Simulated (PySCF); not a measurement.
# C2H6O4Si: a tour of settings

Aim: see how C2H6O4Si (`COC(=O)[SiH](O)O`) answers to the choice of functional, basis, grid and SCF options, and what happens with inputs that are wrong on purpose.

Programs: PySCF 2.14.0, with density-fitted response routines of our own. Each step states its level of theory. These are calculated values for one molecule in the gas phase, unless marked as measured. Atoms are numbered from 0 throughout.

### 1 The molecule as given

13 atoms, charge 0, multiplicity 1; geometry from: GFN2-xTB.

Bonds of the start (Å): C0–O1 1.42, O1–C2 1.33, C2–O3 1.21, C2–Si4 1.91, Si4–O5 1.62, Si4–O6 1.61, C0–H7 1.09, C0–H8 1.09, C0–H9 1.09, Si4–H10 1.46, O5–H11 0.95, O6–H12 0.95.

### 2 Nuclear shieldings: PBE0/pcSseg-1

What the job is given:

```
{"job": {"kind": "nmr", "xc": "PBE0", "basis": "pcSseg-1"}, "charge": 0, "multiplicity": 1}
C      2.456632     0.072764     0.656755
O      1.068567     0.364135     0.784758
C      0.219504    -0.415786     0.119999
O      0.578532    -1.357349    -0.554048
Si    -1.620585     0.038462     0.373375
O     -2.489859    -0.553600    -0.864928
O     -1.704309     1.649471     0.342419
H      2.960888     0.610963     1.455131
H      2.623036    -1.002700     0.745335
H      2.820742     0.407459    -0.316590
H     -2.107612    -0.510246     1.636139
H     -2.270602    -1.397833    -1.250807
H     -2.539321     2.094746     0.218959
```

Level: GIAO PBE0/pcSseg-1 NMR shielding, non-relativistic, gas phase.

Command:

```sh
$ OMP_NUM_THREADS=1 python probes_run.py task.json out
```

This one command runs all jobs of the session in turn.

Log:

```text
coarse grid: 11864 points
cycle   1  E = -669.3741675526  dE =  1.158e+00  |g| = 1.236e+00  |ddm| = 3.259e+00
cycle   2  E = -668.8513042942  dE =  5.229e-01  |g| = 2.083e+00  |ddm| = 2.054e+00
cycle   3  E = -669.6214726275  dE = -7.702e-01  |g| = 3.408e-01  |ddm| = 1.463e+00
cycle   4  E = -669.6410606548  dE = -1.959e-02  |g| = 1.219e-01  |ddm| = 2.672e-01
cycle   5  E = -669.6435889650  dE = -2.528e-03  |g| = 1.933e-02  |ddm| = 7.462e-02
cycle   6  E = -669.6436642427  dE = -7.528e-05  |g| = 6.905e-03  |ddm| = 1.934e-02
cycle   7  E = -669.6436729778  dE = -8.735e-06  |g| = 1.917e-03  |ddm| = 5.143e-03
final grid: 111408 points
cycle   8  E = -669.7244849554  dE = -1.152e-05  |g| = 1.441e-02  |ddm| = 1.741e-02
cycle   9  E = -669.7244325696  dE =  5.239e-05  |g| = 2.253e-02  |ddm| = 1.806e-02
cycle  10  E = -669.7245189291  dE = -8.636e-05  |g| = 2.514e-03  |ddm| = 1.165e-02
cycle  11  E = -669.7245200502  dE = -1.121e-06  |g| = 4.195e-04  |ddm| = 1.492e-03
cycle  12  E = -669.7245200791  dE = -2.891e-08  |g| = 1.559e-04  |ddm| = 3.523e-04
cycle  13  E = -669.7245200846  dE = -5.457e-09  |g| = 1.669e-05  |ddm| = 1.124e-04
cycle  14  E = -669.7245200846  dE = -4.934e-11  |g| = 8.125e-06  |ddm| = 1.788e-05
converged SCF energy = -669.7245200846

GIAO shielding tensors (ppm)
atom      isotropic    diamagn.    paramagn.     s11        s22        s33       span
  0 C      135.567     244.315    -108.749    102.323    126.113    178.263     75.940
  1 O      121.329     401.288    -279.959    -90.701    208.901    245.787    336.488
  2 C       -1.946     256.969    -258.915   -101.110     19.521     75.751    176.861
  3 O     -159.261     403.969    -563.230   -512.134   -274.321    308.672    820.806
  4 Si     402.565     878.895    -476.330    366.626    401.273    439.796     73.170
  5 O      298.212     388.759     -90.547    262.519    306.216    325.901     63.382
  6 O      293.640     387.339     -93.699    253.550    304.856    322.515     68.964
  7 H       28.019      28.152      -0.133     24.201     26.697     33.159      8.957
  8 H       27.225      29.056      -1.830     23.525     25.827     32.325      8.800
  9 H       28.136      29.278      -1.142     24.000     25.995     34.412     10.412
 10 H       26.781      28.601      -1.820     23.392     24.723     32.229      8.837
 11 H       29.244      32.006      -2.762     20.483     24.114     43.135     22.651
 12 H       29.380      29.097       0.282     21.096     24.198     42.845     21.748
```

Wall time 19 s (1 thread of Arm Neoverse V2, shared host); peak memory 0.72 GiB.

Shifts follow as δ = σ(reference) − σ, with reference shieldings (ppm) from runs at the same level and on the same kind of geometry: 1H TMS 31.72, 13C TMS 186.9, 29Si TMS 349.2, 17O H2O 336.1. The references are single molecules in the gas phase, so shifts against H2O, NH3, PH3, H3PO4 or CFCl3 are not on the usual liquid scales and can be off by tens of ppm. Atoms listed in one row are averaged.

| atoms | environment | σ (ppm) | δ (ppm) | δ scaled to CDCl3 |
| --- | --- | --- | --- | --- |
| C2 | carbonyl carbon | -1.9 | 188.9 | 182.4 |
| C0 | methyl carbon bonded to O | 135.6 | 51.4 | 48.2 |
| H10 | hydrogen on a silicon bonded to C, 2 O | 26.78 | 4.94 | – |
| H7, H8, H9 | hydrogen on a methyl carbon bonded to O | 27.79 | 3.92 | 3.80 |
| H11, H12 | hydrogen on an oxygen bonded to Si | 29.31 | 2.41 | – |
| O3 | ester carbonyl oxygen | -159.3 | 495.3 | – |
| O1 | ester alkoxy oxygen | 121.3 | 214.8 | – |
| O5, O6 | oxygen bonded to Si, H | 295.9 | 40.2 | – |
| Si4 | silicon bonded to C, 2 O, H | 402.6 | -53.4 | – |

The scaled column applies a straight-line fit of computed shieldings to shifts measured in CDCl3 (root-mean-square error 0.16 ppm for H, 1.9 ppm for C).

The run also stored atomic charges by several schemes (e):

```
 atoms  Mulliken    IAO  Hirshfeld  ESP fit
    C0     -0.05  -0.22      -0.03    -0.21
    O1     -0.44  -0.32      -0.10    -0.30
    C2      0.20   0.23       0.11     0.58
    O3     -0.43  -0.47      -0.26    -0.53
   Si4      1.08   1.32       0.46     0.67
O5, O6     -0.54  -0.79      -0.31    -0.69
```

Mayer bond orders: C0–O1 0.86, O1–C2 1.10, C2–O3 1.87, C2–Si4 0.77, Si4–O5 1.05, Si4–O6 1.10.

The fields below are evaluated on a grid from the run's orbitals.

Frontier orbitals at PBE0/pcSseg-1, with the share of their density that lies nearest to each atom:

```
orbital  energy (eV)                    lies on
   HOMO        -7.64  O3 53 %; C2 14 %; H10 8 %
   LUMO        -0.48  C2 40 %; O3 24 %; O1 10 %
```

ELF in a plane through or near 6 of the atoms.

Ten even steps from ' ' (0.00) to '@' (0.95):
```
                                                        
                                                        
                                                        
                                ::::..                  
                              --****====**++            
          ::==::      ..      ==%%@@%%%%@@%%--          
        ##@@@@%%..  ==##**    ::%%**--%%%%##::          
      ..%%@@@@@@==..##@@%%::  ..++%%%%##==..            
        ==##%%%%==++%%%%##::..::::==**++..              
        ..::++::--##%%%%##==**%%....  ....              
          ..==**++==::==--..++@@++  ::######**==        
          ..**%%##..  --**--==**====%%****@@%%**..      
          ::**##--  ==%%##%%**..  ::##**++%%##++..      
            ----  ..%%@@++##%%--  ..##@@%%**--::        
                  ::##%%@@@@@@**    %%@@@@==            
                    --++**##**==    ##%%##::            
                      ..::::::        ::..              
                                                        
                                                        
                                                        
```
The map spans 11.3 Å across and 9.0 Å up, centred on the molecule. Atoms in the plane (x, y in Å): C0 (-2.5, 0.2), C2 (-0.2, -0.4), O3 (-0.5, -1.6), O5 (2.6, -0.9), O6 (1.7, 1.6), H11 (2.4, -1.9).

log10 of the density (e/Å³) in the same plane.

Ten even steps from '0' (-4.0) to '9' (1.6):
```
0000000000000000000000000000
0000000000000000000000000000
0000000000000001222210000000
0000000000000012344432100000
0000112211111124555554210000
0001233333333335677665320000
0012445544555445789765320000
0013456666676545678754320000
0023456777787655677654321000
0013456887787666677654432000
0012456776677877667776543100
0012345665567776667887553100
0002345555678876557887543100
0001234445689875456776542100
0000112234567765445665331000
0000000123455554334443210000
0000000002344443212332100000
0000000000122221000100000000
0000000000000000000000000000
0000000000000000000000000000
```
The map spans 11.3 Å across and 9.0 Å up, centred on the molecule. Atoms in the plane (x, y in Å): C0 (-2.5, 0.2), C2 (-0.2, -0.4), O3 (-0.5, -1.6), O5 (2.6, -0.9), O6 (1.7, 1.6), H11 (2.4, -1.9).

On the surface of density 0.002 e/bohr³ the electrostatic potential runs from -1.49 V near O3 to 2.33 V near H12.

### 3 Ultraviolet spectrum: PBE0/def2-SVPD

The job, as its differences from that of step 2:

```diff
@@ -1,2 +1,2 @@
-{"job": {"kind": "nmr", "xc": "PBE0", "basis": "pcSseg-1"}, "charge": 0, "multiplicity": 1}
+{"job": {"kind": "uv", "xc": "PBE0", "basis": "def2-SVPD", "nstates": 6, "ntriplets": 2}, "charge": 0, "multiplicity": 1}
 C      2.456632     0.072764     0.656755
```

Method: TDDFT PBE0/def2-SVPD, vertical, gas phase, core orbitals frozen in the response.

Log:

```text
coarse grid: 11864 points
cycle   1  E = -669.0570738177  dE =  1.104e+00  |g| = 1.168e+00  |ddm| = 4.706e+00
cycle   2  E = -668.5081371684  dE =  5.489e-01  |g| = 2.050e+00  |ddm| = 3.047e+00
cycle   3  E = -669.2958923999  dE = -7.878e-01  |g| = 3.094e-01  |ddm| = 2.039e+00
cycle   4  E = -669.3121808170  dE = -1.629e-02  |g| = 1.210e-01  |ddm| = 3.585e-01
cycle   5  E = -669.3148760037  dE = -2.695e-03  |g| = 1.556e-02  |ddm| = 1.245e-01
cycle   6  E = -669.3149286923  dE = -5.269e-05  |g| = 5.132e-03  |ddm| = 2.674e-02
cycle   7  E = -669.3149342428  dE = -5.551e-06  |g| = 1.454e-03  |ddm| = 6.692e-03
final grid: 111408 points
cycle   8  E = -669.4246223455  dE = -1.739e-05  |g| = 1.288e-02  |ddm| = 7.799e-02
cycle   9  E = -669.4245763521  dE =  4.599e-05  |g| = 2.042e-02  |ddm| = 3.063e-02
cycle  10  E = -669.4246520297  dE = -7.568e-05  |g| = 2.144e-03  |ddm| = 1.893e-02
cycle  11  E = -669.4246528838  dE = -8.541e-07  |g| = 4.000e-04  |ddm| = 2.046e-03
cycle  12  E = -669.4246529129  dE = -2.916e-08  |g| = 1.384e-04  |ddm| = 5.064e-04
cycle  13  E = -669.4246529173  dE = -4.361e-09  |g| = 2.004e-05  |ddm| = 1.634e-04
cycle  14  E = -669.4246529174  dE = -7.503e-11  |g| = 8.475e-06  |ddm| = 3.424e-05
converged SCF energy = -669.4246529174

Static polarisability (au): isotropic 63.717, principal 52.363 63.483 75.303

Singlet excitations
state   eV       nm        f      main configurations
  1   5.0170    247.1   0.00548   H->L 0.93
  2   6.9464    178.5   0.01243   H-2->L 0.49, H->L+1 0.38
  3   7.0219    176.6   0.01876   H->L+2 0.50, H-2->L 0.21, H->L+1 0.12
  4   7.2010    172.2   0.01273   H->L+1 0.41, H-1->L 0.31, H-2->L 0.11
  5   7.4165    167.2   0.02938   H->L+2 0.37, H-1->L 0.32, H->L+3 0.11
  6   7.6774    161.5   0.01130   H-3->L 0.94

Triplet excitations (Tamm-Dancoff, eV): 4.3049 5.4688
```

It took 32 s on 1 thread of Arm Neoverse V2, shared host; peak memory 0.83 GiB.

Frontier orbitals and where they lie:

```
orbital     eV                       atoms
 HOMO−3  -9.76   O6 54 %, O5 31 %, Si4 7 %
 HOMO−2  -9.35  O5 29 %, O3 15 %, Si4 14 %
 HOMO−1  -8.99   O1 44 %, O3 28 %, C0 10 %
   HOMO  -7.77  O3 49 %, C2 14 %, Si4 11 %
   LUMO  -0.77  C2 31 %, O3 24 %, Si4 16 %
 LUMO+1   0.40  Si4 27 %, O5 17 %, O6 12 %
 LUMO+2   0.59  O6 23 %, O5 15 %, Si4 14 %
```

With each of the 6 states as a Gaussian band of 0.4 eV half-width at 1/e, the curve within the window shown has maxima at 247 nm (ε 220), 171 nm (ε 2,500) L/(mol cm). Beyond the last state computed it falls off for lack of states. The curve at chosen wavelengths:

| nm | ε (L/mol/cm) |
| --- | --- |
| 155 | 442 |
| 160 | 1232 |
| 165 | 2080 |
| 170 | 2479 |
| 175 | 2271 |
| 180 | 1603 |
| 185 | 849 |
| 190 | 336 |
| 195 | 102 |
| 200 | 24 |
| 205 | 5 |
| 210 | 3 |
| 215 | 7 |
| 220 | 22 |
| 225 | 52 |
| 230 | 97 |
| 235 | 150 |
| 240 | 196 |
| 245 | 220 |
| 250 | 216 |
| 255 | 188 |
| 260 | 147 |
| 265 | 105 |
| 270 | 69 |
| 275 | 42 |
| 280 | 24 |

Leading natural transition orbitals of singlet state 5: the hole lies on O3 51 %; C2 14 %; O1 9 %; the particle on H12 40 %; H10 13 %; O6 9 %.

Leading natural transition orbitals of singlet state 1: the hole lies on O3 63 %; C2 10 %; O1 8 %; the particle on C2 44 %; O3 25 %; O1 11 %.

Ground-state properties from the same run:

```csv
property,computed
dipole moment (D),0.97
polarisability (Å³),9.44
HOMO–LUMO gap (eV),7.00
−ε(HOMO) (eV),7.77
```

### 4 NMR shieldings: PBE0/6-311+G(2d,p)

The job, as its differences from that of step 3:

```diff
@@ -1,2 +1,2 @@
-{"job": {"kind": "uv", "xc": "PBE0", "basis": "def2-SVPD", "nstates": 6, "ntriplets": 2}, "charge": 0, "multiplicity": 1}
+{"job": {"kind": "nmr", "xc": "PBE0", "basis": "6-311+G(2d,p)", "pop": true, "scf": {"max_cycle": 3}}, "charge": 0, "multiplicity": 1}
 C      2.456632     0.072764     0.656755
```

Level: GIAO PBE0/6-311+G(2d,p) NMR shielding, non-relativistic, gas phase.

Log:

```text
final grid: 111408 points
cycle   1  E = -669.6275462851  dE =  1.164e+00  |g| = 1.272e+00  |ddm| = 3.029e+00
cycle   2  E = -669.0170340775  dE =  6.105e-01  |g| = 2.207e+00  |ddm| = 2.148e+00
cycle   3  E = -669.8890688572  dE = -8.720e-01  |g| = 3.386e-01  |ddm| = 1.529e+00
SCF not converged, last energy = -669.8890688572
```

Run time: 5.8 s. Hardware: 1 thread of Arm Neoverse V2, shared host; peak memory 0.81 GiB.

Diagnosis: The cap of 3 cycles ended the SCF at a gradient of 3.4e-01. Cure: raise the cap. Numbers printed on the way are no properties of the molecule.

(Part 1 of 2 ends here.)
